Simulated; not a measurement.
# CClF2GeN: the cost of one run

Program: an electronic-structure code, Gaussian basis. Level of theory: the settings change from run to run. These are calculated values, not measurements.

## (1) The molecule

The structure was relaxed beforehand with PBE0-D4 in a triple-zeta def2 set.

SMILES `N#[C][Ge]([F])([F])[Cl]`, 6 atoms, charge 0, spin multiplicity 1.

Atoms are counted from 1 here; the program's logs count them from 0.

Bond lengths: N1–C2 1.150 Å, C2–Ge3 1.898 Å, Ge3–F4 1.702 Å, Ge3–F5 1.702 Å, Ge3–Cl6 2.090 Å. Angles: N1–C2–Ge3 178.9°, C2–Ge3–F4 108.5°, C2–Ge3–F5 108.5°, C2–Ge3–Cl6 112.5°, F4–Ge3–F5 107.0°, F4–Ge3–Cl6 110.1°, F5–Ge3–Cl6 110.1°.

## (2) revPBE0/aug-cc-pVTZ

Options: a grid of angular degree 11, finite nuclei, D4 dispersion.

The input, in.yaml:

```yaml
crystal:
  periodic: [false, false, false]
  atoms:
    - {symbol: N, position_ang: [1.817028, -1.347485, 1.163476]}
    - {symbol: C, position_ang: [1.001607, -0.757624, 0.607157]}
    - {symbol: Ge, position_ang: [-0.350838, 0.236422, -0.279970]}
    - {symbol: F, position_ang: [-1.525259, -0.850215, -0.860446]}
    - {symbol: F, position_ang: [0.340255, 0.992951, -1.639031]}
    - {symbol: Cl, position_ang: [-1.240693, 1.661953, 0.962613]}
basis:
  gaussian: {orbitals: aug-cc-pVTZ, final_grid: {core_spheres: 5, valence_spheres: 4, degree: 11}, nuclear_model: gaussian}
hamiltonian: {xc: {name: revPBE0}, dispersion: d4}
output: {forces: true}
```

Started as:

```
$ dft run in.yaml --threads 4 --pin off --events-out ev --progress --plain --max-ram 10444MiB
```

What time and memory should one allow on 4 threads of Intel Xeon 6975P-C, shared host?

About 4.8 s, with a peak of 1.2 GiB.
